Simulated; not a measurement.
# Sm4P: a trial structure relaxed, part 4 of 4

Aim: relax a trial structure of Sm4P and see where it ends.

DFT PBE, scalar-relativistic, plane waves, PAW; 4f electrons in the core of a trivalent norm-conserving potential.

### 5 Full relaxation

The end of the coarse run is made exact in the group found at a tolerance of 0.06 Å and reduced to its primitive cell.

input.yaml reads:

```yaml
crystal:
  lattice:
    - [-4.9376551121, 4.9376551121, 1.8147407537]
    - [4.9376551121, -4.9376551121, 1.8147407537]
    - [4.9376551121, 4.9376551121, -1.8147407537]
  atoms:
    - { symbol: Sm, position: [0.5, 0.7750307715, 0.2750307715] }
    - { symbol: Sm, position: [0.5, 0.2249692285, 0.7249692285] }
    - { symbol: Sm, position: [0.7750307715, 0.5, 0.2750307715] }
    - { symbol: Sm, position: [0.2249692285, 0.5, 0.7249692285] }
    - { symbol: P, position: [0.5, 0.5, 0.0] }
basis:
  ecutwfc: 690
kpoints:
  mp_grid: { grid: [12, 12, 12] }
hamiltonian:
  xc: pbe
  pseudopotentials:
    kind: paw
    paw: { Sm: "pseudopotentials/pbe/nc/lanthanide_3plus/Sm.nc.paw" }
scf:
  occupations: { method: gaussian, width: 0.1 }
output:
  forces: true
  stress: true
  eigenvalues: true
  write_density: true
  write_potential: true
  elf: true
  volumetric_format: npy
relax:
  adjacent_minimum: "off"
  f_tol: 0.01
  max_steps: 80
  cell: { stress_tol: 0.05 }
```

Launch:

```console
> dft run input.yaml --threads 1 --pin off --max-ram 2560MiB --backend cpu --events-out ev --progress --plain --runs-dir out
```

Standard output:

```text
Warning: RAYON_NUM_THREADS=1 ignored (pool sized by the plan → 1); use --threads N
Sm: read from a norm-conserving record beside PAW files; such a site has no one-centre terms, and under a hybrid no exact exchange with its core (scaled_semilocal), whatever hamiltonian.pseudopotentials.frozen_core_exchange says
Engine: dft, x86_64-unknown-linux-gnu
Pseudopotentials: kind: paw
Pseudopotential: Sm, nc, valence charge 11, recommended cutoff 680.284656 eV (normal), <dir>
Pseudopotential: P, paw, valence charge 5, recommended cutoff 420 eV (normal), P.paw
Functional definition: PBE
  parameter kappa = 0.804
  parameter beta = 0.06672455060314922
  exchange = pbe_x(kappa = kappa, mu = beta*pi^2/3)
  correlation = pbe_c(beta = beta)
Crystal: 5 atoms, lattice volume = 176.977 Å³
Basis set: ecut = 690 eV, 7303 PW (Γ), exchange–correlation on 128×128×128 points (8 copies of the dense FFT grid, shifted against one another)
Bands: 30, of which v1, the nominal top of the filled ones, is band 25 counted from 1 (24 counted from 0)
Symmetry: 16 space group operations
Space group: I4/mmm (ITA 139), of the structure as read, at distance tolerance 5.6e-5 Å
k-points: 163 of 1728
Non-local potential: Sm, projectors of the file, l = 0: 2, l = 1: 2, l = 2: 2, l = 3: 1
Non-local potential: P, projectors of the file, l = 0: 2, l = 1: 2, l = 2: 2
PAW form: soft (Blöchl's): semilocal exchange-correlation on the pseudo side does not see the compensation charge
PAW one-centre angular grid: P, 110 points (default); XC on 64 Gauss nodes
Initial density: superposition of atomic densities (chi_scale 0.1, normalization cell, long waves kept (reshape's long-wave potential 0.08 eV rms))
Initial wavefunctions: pseudopotential atomic-orbital guess
Functional: x = pbe(κ = 0.804, μ = 0.2195149727645171), c = pbe(β = 0.06672455060314922)
SCF iter   1: F=—  HF=-5117.350087 eV  |F-HF|=—  |Δ(HF+E_count)|=         —  Δρ=2.43e-2  dr2=4.45e0  ethr=3.10e-3  ⟨swp⟩=8.1  Hψ=24534  notcnv=0
preconditioner: auto → Kerker (q_TF=auto, 2.203 Å⁻¹)  [metal: Δε(μ)=0.003 eV  Ē_g=3.096 eV  σ=0.100 eV  W_gap=0.01  n_scr=28 (ndim 8)  ℏωp=11.5 eV  f_vac=0.000  D(μ)=11.01/eV (n_scr^D=108)]
SCF iter   2: F=—  HF=-5116.859281 eV  |F-HF|=—  |Δ(HF+E_count)|=   4.91e-1  Δρ=1.41e-2  dr2=1.57e0  ethr=3.10e-3  ⟨swp⟩=2.1  Hψ=7798  notcnv=0  defer=6
SCF iter   3: F=—  HF=-5116.647943 eV  |F-HF|=—  |Δ(HF+E_count)|=   2.11e-1  Δρ=5.28e-3  dr2=9.67e-2  ethr=3.10e-3  ⟨swp⟩=3.0  Hψ=8026  notcnv=0  defer=6
SCF iter   4: F=—  HF=-5116.663563 eV  |F-HF|=—  |Δ(HF+E_count)|=   1.56e-2  Δρ=5.28e-3  dr2=2.01e-1  ethr=1.97e-4  ⟨swp⟩=2.6  Hψ=9469  notcnv=0  defer=1
SCF iter   5: F=—  HF=-5116.643135 eV  |F-HF|=—  |Δ(HF+E_count)|=   2.04e-2  Δρ=9.94e-4  dr2=8.32e-3  ethr=1.97e-4  ⟨swp⟩=2.1  Hψ=6035  notcnv=0  defer=1
SCF iter   6: F=—  HF=-5116.642889 eV  |F-HF|=—  |Δ(HF+E_count)|=   2.46e-4  Δρ=3.14e-4  dr2=6.74e-4  ethr=1.70e-5  ⟨swp⟩=2.0  Hψ=7014  notcnv=0  defer=1
SCF iter   7: F=—  HF=-5116.642878 eV  |F-HF|=—  |Δ(HF+E_count)|=   1.08e-5  Δρ=1.26e-4  dr2=1.03e-4  ethr=1.38e-6  ⟨swp⟩=2.3  Hψ=7400  notcnv=0  defer=1
SCF iter   8: F=—  HF=-5116.642867 eV  |F-HF|=—  |Δ(HF+E_count)|=   1.14e-5  Δρ=1.05e-5  dr2=8.40e-7  ethr=2.11e-7  ⟨swp⟩=2.3  Hψ=7119  notcnv=0  defer=1
SCF iter   9: F=—  HF=-5116.642782 eV  |F-HF|=—  |Δ(HF+E_count)|=   8.53e-5  Δρ=4.84e-6  dr2=1.22e-7  ethr=2.04e-10  ⟨swp⟩=18.7  Hψ=52865  notcnv=0
SCF iter  10: F=-5116.642782 eV  HF=-5116.642782 eV  |F-HF|=1.02e-9  |Δ(HF+E_count)|=   9.51e-9  Δρ=1.17e-6  dr2=2.19e-9  ethr=2.04e-10  ⟨swp⟩=10.7  Hψ=37637  notcnv=0
SCF 1 converged in 10 iterations: F = -5116.642782 eV  dr2 = 2.19e-9
relax step   1: F+E_penalty+E_count = -5116.64278172 eV  Δ(F+E_penalty+E_count) = +0.000e0 eV  max|allowed force component| = 1.319e-1 eV/Å  Δτ_max = 0.0000 Å  P = -0.244 GPa  Ω = 176.977 Å³  (10 SCF iters, dr2 threshold 1.00e-7 eV, accepted)
Crystal: 5 atoms, lattice volume = 180.305 Å³
Basis set: ecut = 690 eV, 7411 PW (Γ), exchange–correlation on 128×128×128 points (8 copies of the dense FFT grid, shifted against one another)
Initial density: handed on by an earlier stage of this run
Initial wavefunctions: those handed on with the density
iter 1 solved again at ethr=4.21e-4 eV; its pass at ethr=3.10e-3 eV (dr2=2.06e-1 eV) is discarded
SCF iter   1: F=—  HF=-5116.665193 eV  |F-HF|=—  |Δ(HF+E_count)|=         —  Δρ=4.32e-3  dr2=2.06e-1  ethr=4.21e-4  ⟨swp⟩=1.3  Hψ=29462  notcnv=0
preconditioner: auto → Kerker (q_TF=auto, 2.196 Å⁻¹)  [metal: Δε(μ)=0.001 eV  Ē_g=3.262 eV  σ=0.100 eV  W_gap=0.00  n_scr=28 (ndim 8)  ℏωp=11.4 eV  f_vac=0.000  D(μ)=7.87/eV (n_scr^D=60)]
SCF iter   2: F=—  HF=-5116.643345 eV  |F-HF|=—  |Δ(HF+E_count)|=   2.18e-2  Δρ=1.49e-3  dr2=3.15e-2  ethr=4.20e-4  ⟨swp⟩=2.0  Hψ=6756  notcnv=0
SCF iter   3: F=—  HF=-5116.638857 eV  |F-HF|=—  |Δ(HF+E_count)|=   4.49e-3  Δρ=6.16e-4  dr2=5.27e-3  ethr=6.42e-5  ⟨swp⟩=1.8  Hψ=6192  notcnv=0
SCF iter   4: F=—  HF=-5116.638131 eV  |F-HF|=—  |Δ(HF+E_count)|=   7.26e-4  Δρ=1.62e-4  dr2=7.94e-5  ethr=1.08e-5  ⟨swp⟩=2.4  Hψ=7478  notcnv=0
SCF iter   5: F=—  HF=-5116.638043 eV  |F-HF|=—  |Δ(HF+E_count)|=   8.85e-5  Δρ=4.33e-5  dr2=2.36e-5  ethr=1.62e-7  ⟨swp⟩=2.9  Hψ=9553  notcnv=0
SCF iter   6: F=—  HF=-5116.638041 eV  |F-HF|=—  |Δ(HF+E_count)|=   2.00e-6  Δρ=1.10e-5  dr2=8.76e-7  ethr=4.82e-8  ⟨swp⟩=2.1  Hψ=6372  notcnv=0
SCF iter   7: F=-5116.638041 eV  HF=-5116.638041 eV  |F-HF|=2.43e-8  |Δ(HF+E_count)|=   3.90e-8  Δρ=2.29e-6  dr2=3.32e-8  ethr=1.02e-9  ⟨swp⟩=17.1  Hψ=51102  notcnv=0
SCF 2 converged in 7 iterations: F = -5116.638041 eV  dr2 = 3.32e-8
relax step   2: F+E_penalty+E_count = -5116.63804081 eV  Δ(F+E_penalty+E_count) = +4.741e-3 eV  max|allowed force component| = 9.795e-2 eV/Å  Δτ_max = 0.0335 Å  P = -0.546 GPa  Ω = 180.305 Å³  energy of the carried Pulay correction = -4.334e-5 eV  (7 SCF iters, dr2 threshold 5.00e-7 eV, rejected (line search))
Crystal: 5 atoms, lattice volume = 177.825 Å³
Basis set: ecut = 690 eV, 7335 PW (Γ), exchange–correlation on 128×128×128 points (8 copies of the dense FFT grid, shifted against one another)
iter 1 solved again at ethr=1.78e-4 eV; its pass at ethr=3.10e-3 eV (dr2=8.74e-2 eV) is discarded
SCF iter   1: F=—  HF=-5116.657947 eV  |F-HF|=—  |Δ(HF+E_count)|=         —  Δρ=2.78e-3  dr2=8.63e-2  ethr=1.78e-4  ⟨swp⟩=1.7  Hψ=29196  notcnv=0
preconditioner: auto → Kerker (q_TF=auto, 2.201 Å⁻¹)  [metal: Δε(μ)=0.000 eV  Ē_g=3.170 eV  σ=0.100 eV  W_gap=0.00  n_scr=28 (ndim 8)  ℏωp=11.5 eV  f_vac=0.000  D(μ)=9.48/eV (n_scr^D=84)]
SCF iter   2: F=—  HF=-5116.648858 eV  |F-HF|=—  |Δ(HF+E_count)|=   9.09e-3  Δρ=9.60e-4  dr2=1.18e-2  ethr=1.76e-4  ⟨swp⟩=2.0  Hψ=6605  notcnv=0
SCF iter   3: F=—  HF=-5116.647456 eV  |F-HF|=—  |Δ(HF+E_count)|=   1.40e-3  Δρ=4.04e-4  dr2=1.73e-3  ethr=2.40e-5  ⟨swp⟩=2.0  Hψ=6320  notcnv=0
SCF iter   4: F=—  HF=-5116.647235 eV  |F-HF|=—  |Δ(HF+E_count)|=   2.22e-4  Δρ=8.32e-5  dr2=2.20e-5  ethr=3.52e-6  ⟨swp⟩=2.4  Hψ=7737  notcnv=0
SCF iter   5: F=—  HF=-5116.647234 eV  |F-HF|=—  |Δ(HF+E_count)|=   3.93e-7  Δρ=3.29e-5  dr2=3.23e-6  ethr=4.50e-8  ⟨swp⟩=3.1  Hψ=10532  notcnv=0
SCF iter   6: F=—  HF=-5116.647148 eV  |F-HF|=—  |Δ(HF+E_count)|=   8.61e-5  Δρ=1.03e-5  dr2=3.26e-7  ethr=6.58e-9  ⟨swp⟩=2.2  Hψ=7319  notcnv=0
SCF iter   7: F=—  HF=-5116.647148 eV  |F-HF|=—  |Δ(HF+E_count)|=   2.56e-8  Δρ=2.02e-6  dr2=1.77e-8  ethr=6.66e-10  ⟨swp⟩=2.2  Hψ=8495  notcnv=0
SCF iter   8: F=—  HF=-5116.647148 eV  |F-HF|=—  |Δ(HF+E_count)|=   1.29e-9  Δρ=5.10e-7  dr2=7.78e-10  ethr=3.61e-11  ⟨swp⟩=2.7  Hψ=9504  notcnv=0
SCF iter   9: F=-5116.647148 eV  HF=-5116.647148 eV  |F-HF|=5.46e-12  |Δ(HF+E_count)|=  8.19e-12  Δρ=9.52e-8  dr2=2.66e-11  ethr=1.00e-12  ⟨swp⟩=9.6  Hψ=40152  notcnv=0
the search or the solves at the SCF's close seem to have found levels that the self-consistency loop had missed (the run counts 2). By its estimate they hold under 1e-12 electrons; where the run keeps them, the occupations were computed again with them
SCF 3 converged in 9 iterations: F = -5116.647148 eV  dr2 = 2.66e-11
relax step   3: F+E_penalty+E_count = -5116.64714808 eV  Δ(F+E_penalty+E_count) = -4.366e-3 eV  max|allowed force component| = 4.441e-2 eV/Å  Δτ_max = 0.0113 Å  P = -0.254 GPa  Ω = 177.825 Å³  energy of the carried Pulay correction = -1.112e-5 eV  (9 SCF iters, accepted)
[... 11 lines left out ...]
relax step   4: F+E_penalty+E_count = -5116.64863781 eV  Δ(F+E_penalty+E_count) = -1.490e-3 eV  max|allowed force component| = 3.410e-2 eV/Å  Δτ_max = 0.0012 Å  P = -0.167 GPa  Ω = 177.867 Å³  energy of the carried Pulay correction = -1.167e-5 eV  (5 SCF iters, dr2 threshold 4.34e-7 eV, accepted)
[... 10 lines left out ...]
relax step   5: F+E_penalty+E_count = -5116.64919299 eV  Δ(F+E_penalty+E_count) = -5.552e-4 eV  max|allowed force component| = 6.380e-3 eV/Å  Δτ_max = 0.0028 Å  P = +0.033 GPa  Ω = 177.199 Å³  energy of the carried Pulay correction = -2.913e-6 eV  (6 SCF iters, dr2 threshold 1.38e-7 eV, accepted)
Initial wavefunctions: pseudopotential atomic-orbital guess (no wavefunctions were taken with the density)
iter 1 solved again at ethr=4.58e-7 eV; its pass at ethr=3.10e-3 eV (dr2=2.24e-4 eV) is discarded
SCF iter   1: F=—  HF=-5116.649286 eV  |F-HF|=—  |Δ(HF+E_count)|=         —  Δρ=4.09e-6  dr2=8.11e-9  ethr=4.58e-7  ⟨swp⟩=4.8  Hψ=43950  notcnv=0
eigensolver tolerance schedule: the retry pair's looser diagonalisation over-reported the residual by 27662.96 of it (diagonalisation noise at an unbounded share of the residual, at the tolerance the schedule requests for it); recorded, not acted on — ethr = c·dr2/N_el stays at c = 1.0e-1
preconditioner: auto → Kerker (q_TF=auto, 2.202 Å⁻¹)  [metal: Δε(μ)=0.003 eV  Ē_g=3.215 eV  σ=0.100 eV  W_gap=0.02  n_scr=28 (ndim 8)  ℏωp=11.5 eV  f_vac=0.000  D(μ)=8.38/eV (n_scr^D=84)]
SCF iter   2: F=—  HF=-5116.649200 eV  |F-HF|=—  |Δ(HF+E_count)|=   8.56e-5  Δρ=2.02e-6  dr2=1.71e-9  ethr=1.65e-11  ⟨swp⟩=5.0  Hψ=18799  notcnv=0
SCF iter   3: F=—  HF=-5116.649200 eV  |F-HF|=—  |Δ(HF+E_count)|=   4.99e-9  Δρ=7.67e-7  dr2=5.74e-10  ethr=3.50e-12  ⟨swp⟩=2.3  Hψ=7895  notcnv=0
SCF iter   4: F=-5116.649200 eV  HF=-5116.649200 eV  |F-HF|=1.09e-11  |Δ(HF+E_count)|=  6.72e-10  Δρ=1.73e-7  dr2=4.67e-11  ethr=1.00e-12  ⟨swp⟩=10.0  Hψ=36575  notcnv=0
SCF 6 converged in 4 iterations: F = -5116.649200 eV  dr2 = 4.67e-11
relax step   6: F+E_penalty+E_count = -5116.64920049 eV  Δ(F+E_penalty+E_count) = -7.498e-6 eV  max|allowed force component| = 6.354e-3 eV/Å  Δτ_max = 0.0000 Å  P = +0.034 GPa  Ω = 177.199 Å³  stress off target by 3.48e-2 GPa  SCF on the basis re-selected at this cell (its energy is not comparable with the rows above)  (4 SCF iters)
basis re-selected at this cell: Δ(F+E_penalty+E_count) = -7.498e-6 eV, ΔP = +0.000 GPa vs the last step (what re-selecting the basis moved, of the pressure what is left beyond the Pulay correction that the steps carried, after the strain that the cell walked since its last selection, with what the two solves' SCF thresholds leave and, on support functions, any second-order correction that the steps lacked; it is no measure of the basis error at this ecutwfc). This SCF's stress stands 3.48e-2 GPa from its target on what of the cell is left free (relax.cell.stress_tol is 5.00e-2 GPa) and its largest allowed force component is 6.35e-3 eV/Å (relax.f_tol is 1.00e-2 eV/Å): within both
SCF converged after 4 iterations
Free energy (F): -5116.649200 eV
Harris-Foulkes:  -5116.649200 eV  (|F-HF|=1.09e-11)
Internal energy: -5116.607283 eV  (E = F + TS)
E sigma→0 (E₀):  -5116.628242 eV
Entropy (-TS):   -0.041917 eV (-8.383 meV/atom)
Fermi energy:    8.217215 eV
--- Per-component energies (eV) ---
  E_band       = -459.428515
  E_kinetic    = 1102.976044
  E_local      = -2275.952943  (includes V_loc(G=0)·N_el)
  E_nonlocal   = 166.097042
  E_hartree    = 679.087160
  E_xc         = -1144.383611
  E_vxc        = -803.036089  (∫ρ·V_xc dr)
  E_paw        = -569.530330  (= ΣΔE_a)
  E_vpaw       = -7.686792  (= ΣTr[D̂ρ^β])
  E_aug_tail   = 0.000000  (compensation charges beyond the density's cutoff)
  E_ewald      = -3074.900646
  E_smearing   = -0.041917  (= −TS)
  E_closure    = -0.000000  (closes the sum)
  Σ components = -5116.649200   (vs F -5116.649200, Δ=0.00e0)
--- Forces (eV/Å), atoms counted from 1 ---
  atom   1  Sm     0.00635353    -0.00000000    -0.00000000
  atom   2  Sm    -0.00635353     0.00000000    -0.00000000
  atom   3  Sm     0.00000000     0.00635353    -0.00000000
  atom   4  Sm     0.00000000    -0.00635353     0.00000000
  atom   5  P     -0.00000000     0.00000000     0.00000000
  max |Σ_I F_I| component: 2.78e-17 eV/Å
--- Stress (GPa, compression-positive) ---
        0.034756       0.000000       0.000000
        0.000000       0.034756       0.000000
       -0.000000       0.000000       0.031469
  P = ⅓ Tr σ = 0.0337 GPa (0.337 kbar)
--- Band table (eV; the first three rows and the last of 163) ---
  k-point 0: bands = ["-33.0010", "-32.9625", "-32.9625", "-32.9265", "-12.7130", "-12.6670", "-12.5837", "-12.5837", "-12.2249", "-12.1685", "-12.1685", "-12.1605", "-12.1605", "-12.1456", "-12.0987", "-12.0924", "-1.2752", "5.2296", "5.2876", "5.2876", "7.4738", "7.4906", "7.4906", "7.6847", "8.0406", "8.4799", "9.1013", "9.2935", "9.8487", "9.8487"]
  k-point 1: bands = ["-33.0005", "-32.9630", "-32.9620", "-32.9269", "-12.7076", "-12.6630", "-12.5853", "-12.5769", "-12.2259", "-12.1773", "-12.1681", "-12.1615", "-12.1595", "-12.1492", "-12.0976", "-12.0966", "-1.2702", "5.0743", "5.3111", "5.4481", "7.4450", "7.4739", "7.5065", "7.6837", "8.0591", "8.4728", "9.0707", "9.2966", "9.8756", "9.8843"]
  k-point 2: bands = ["-32.9992", "-32.9643", "-32.9608", "-32.9282", "-12.6944", "-12.6492", "-12.5897", "-12.5572", "-12.2285", "-12.2029", "-12.1706", "-12.1641", "-12.1584", "-12.1569", "-12.1066", "-12.0950", "-1.2563", "4.9039", "5.3779", "5.6391", "7.3517", "7.4354", "7.5688", "7.6702", "8.0882", "8.4535", "8.9899", "9.3482", "9.9455", "9.9532"]
  k-point 162: bands = ["-32.9834", "-32.9627", "-32.9627", "-32.9438", "-12.5003", "-12.4664", "-12.4550", "-12.4550", "-12.3622", "-12.3190", "-12.3190", "-12.2981", "-12.2508", "-12.1594", "-12.1594", "-12.0736", "-1.1656", "5.4959", "5.4959", "6.0114", "6.8419", "6.8419", "7.1506", "8.2122", "8.4517", "8.4517", "8.7964", "9.0601", "9.7892", "10.3572"]
--- Relaxed structure (5 steps of the walk, 4 accepted, 1 SCFs on fresh bases) ---
  F+E_penalty+E_count = -5116.64920049 eV   max|allowed force component| = 6.354e-3 eV/Å   (the final SCF, on the basis selected at the relaxed cell)
  cell:  # Å, volume = 177.1985 Å³
    - [-4.919849301308737, 4.919849301308737, 1.8301911967898516]
    - [4.919849301308737, -4.919849301308737, 1.8301911967898516]
    - [4.919849301308737, 4.919849301308737, -1.8301911967898516]
  atoms:
    - { symbol: Sm, position: [0.5, 0.7737310945438174, 0.2737310945438174] }
    - { symbol: Sm, position: [0.5, 0.22626890545618258, 0.7262689054561826] }
    - { symbol: Sm, position: [0.7737310945438174, 0.5, 0.2737310945438174] }
    - { symbol: Sm, position: [0.22626890545618258, 0.5, 0.7262689054561826] }
    - { symbol: P, position: [0.49999999999999994, 0.49999999999999994, -3.513253632733015e-20] }
```

Run time: 16 min. Hardware: 1 thread of Intel Xeon at 2.70GHz, shared host; peak memory 1.5 GiB.

Relaxation path:

```csv
step,energy from step 1 (eV/cell),largest force component (eV/Å),pressure (GPa),volume (Å³)
1,0.0000,0.1319,-0.24,176.98
2,0.0047,0.0979,-0.55,180.30
3,-0.0044,0.0444,-0.25,177.83
4,-0.0059,0.0341,-0.17,177.87
5,-0.0064,0.0064,0.03,177.20
6,-0.0064,0.0064,0.03,177.20
```

Step 1 is the start. Step 6 repeats the geometry before it on a plane-wave basis chosen anew for that cell, so its energy need not be comparable with the rows above. Step 2 was tried and not accepted.

Lengths and angles in the start's conventional setting:

|  | before | after | change |
| --- | --- | --- | --- |
| a (Å) | 9.875 | 9.840 | -0.4 % |
| b (Å) | 9.875 | 9.840 | -0.4 % |
| c (Å) | 3.629 | 3.660 | +0.9 % |
| volume (Å³/atom) | 35.40 | 35.44 | +0.1 % |
| shortest distance (Å) | 2.716 | 2.693 | -0.8 % |
| space group (0.01 Å) | I4/mmm | I4/mmm | same |

The run keeps the 16 symmetry operations of the start, so it could not have lowered the symmetry.

The maps below are laid out on this run's own conventional cell (a, b, c = 9.840, 9.840, 3.660 Å).

Density in a lattice plane of the grid's cell (edges 9.84 and 9.84 Å, at 0.000 of the third edge), which holds Sm and P.

Values in e/Å³, 12 rows by 12 columns:
```
0.05 0.05 0.05 0.07 0.09 0.10 0.15 0.10 0.09 0.07 0.05 0.05
0.05 0.05 0.05 0.06 0.08 0.69 2.32 0.69 0.08 0.06 0.05 0.05
0.09 0.07 0.06 0.05 0.07 1.31 0.76 1.31 0.07 0.05 0.06 0.07
0.11 0.09 0.08 0.07 0.07 0.21 0.66 0.21 0.07 0.07 0.08 0.09
0.09 0.10 0.69 1.31 0.21 0.38 0.71 0.38 0.21 1.31 0.69 0.10
0.08 0.15 2.32 0.76 0.66 0.71 0.03 0.71 0.66 0.76 2.32 0.15
0.09 0.10 0.69 1.31 0.21 0.38 0.71 0.38 0.21 1.31 0.69 0.10
0.11 0.09 0.08 0.07 0.07 0.21 0.66 0.21 0.07 0.07 0.08 0.09
0.09 0.07 0.06 0.05 0.07 1.31 0.76 1.31 0.07 0.05 0.06 0.07
0.05 0.05 0.05 0.06 0.08 0.69 2.32 0.69 0.08 0.06 0.05 0.05
0.05 0.05 0.05 0.07 0.09 0.10 0.15 0.10 0.09 0.07 0.05 0.05
0.07 0.05 0.05 0.09 0.11 0.09 0.08 0.09 0.11 0.09 0.05 0.05
```
Columns run along the first of these edges and rows up along the second, over one cell in 12 and 12 even steps from the bottom left corner. Atoms in the plane (fractional): Sm at (0.77, 0.50), Sm at (0.23, 0.50), Sm at (0.50, 0.77), Sm at (0.50, 0.23), P at (0.50, 0.50).

ELF in the same plane.

Values, 12 rows by 12 columns:
```
0.10 0.12 0.18 0.36 0.51 0.18 0.15 0.18 0.51 0.36 0.18 0.12
0.09 0.18 0.45 0.57 0.22 0.63 0.82 0.63 0.22 0.57 0.45 0.18
0.22 0.36 0.57 0.55 0.12 0.82 0.16 0.82 0.12 0.55 0.57 0.36
0.47 0.51 0.22 0.12 0.12 0.16 0.42 0.16 0.12 0.12 0.22 0.51
0.63 0.18 0.63 0.82 0.16 0.82 0.83 0.82 0.16 0.82 0.63 0.18
0.57 0.15 0.82 0.16 0.42 0.83 0.03 0.83 0.42 0.16 0.82 0.15
0.63 0.18 0.63 0.82 0.16 0.82 0.83 0.82 0.16 0.82 0.63 0.18
0.47 0.51 0.22 0.12 0.12 0.16 0.42 0.16 0.12 0.12 0.22 0.51
0.22 0.36 0.57 0.55 0.12 0.82 0.16 0.82 0.12 0.55 0.57 0.36
0.09 0.18 0.45 0.57 0.22 0.63 0.82 0.63 0.22 0.57 0.45 0.18
0.10 0.12 0.18 0.36 0.51 0.18 0.15 0.18 0.51 0.36 0.18 0.12
0.09 0.10 0.09 0.22 0.47 0.63 0.57 0.63 0.47 0.22 0.09 0.10
```
Columns run along the first of these edges and rows up along the second, over one cell in 12 and 12 even steps from the bottom left corner. Atoms in the plane (fractional): Sm at (0.77, 0.50), Sm at (0.23, 0.50), Sm at (0.50, 0.77), Sm at (0.50, 0.23), P at (0.50, 0.50).

Both are smooth fields of the valence electrons: close to the nuclei they are not physical.

Outside the cores ELF peaks at 0.88 beside P, off the lines to its neighbours, 0.8 Å from P; 0.63 between the atoms, 2.3 Å from Sm.

### 6 Results

The summary covers parts 1 to 4. Changes of volume or cell count from the first structure of part 1.

```
                              quantity                                                                      value
symmetry at the end (tolerance 0.05 Å)                                               space group I4/mmm (No. 139)
                     conventional cell  a = 9.840 Å, b = 9.840 Å, c = 3.660 Å, α = 90.00°, β = 90.00°, γ = 90.00°
                                volume                                                              35.44 Å³/atom
     energy over the elements, black P                                                              -0.01 eV/atom
                       gap on the mesh                                                               none (metal)
```

In words: The space group I4/mmm (No. 139) is kept, and the volume per atom grows by 31.9 % from the first guess. The formation energy of this structure is too near zero to say whether it is bound against the elements. No finished test with a distortion of lower symmetry is shown, so the end may be a saddle point. Spin-orbit coupling is left out for Sm. The lanthanide's 4f electrons sit in the core of its potential, so it is trivalent by construction and shows no f bands or moments.

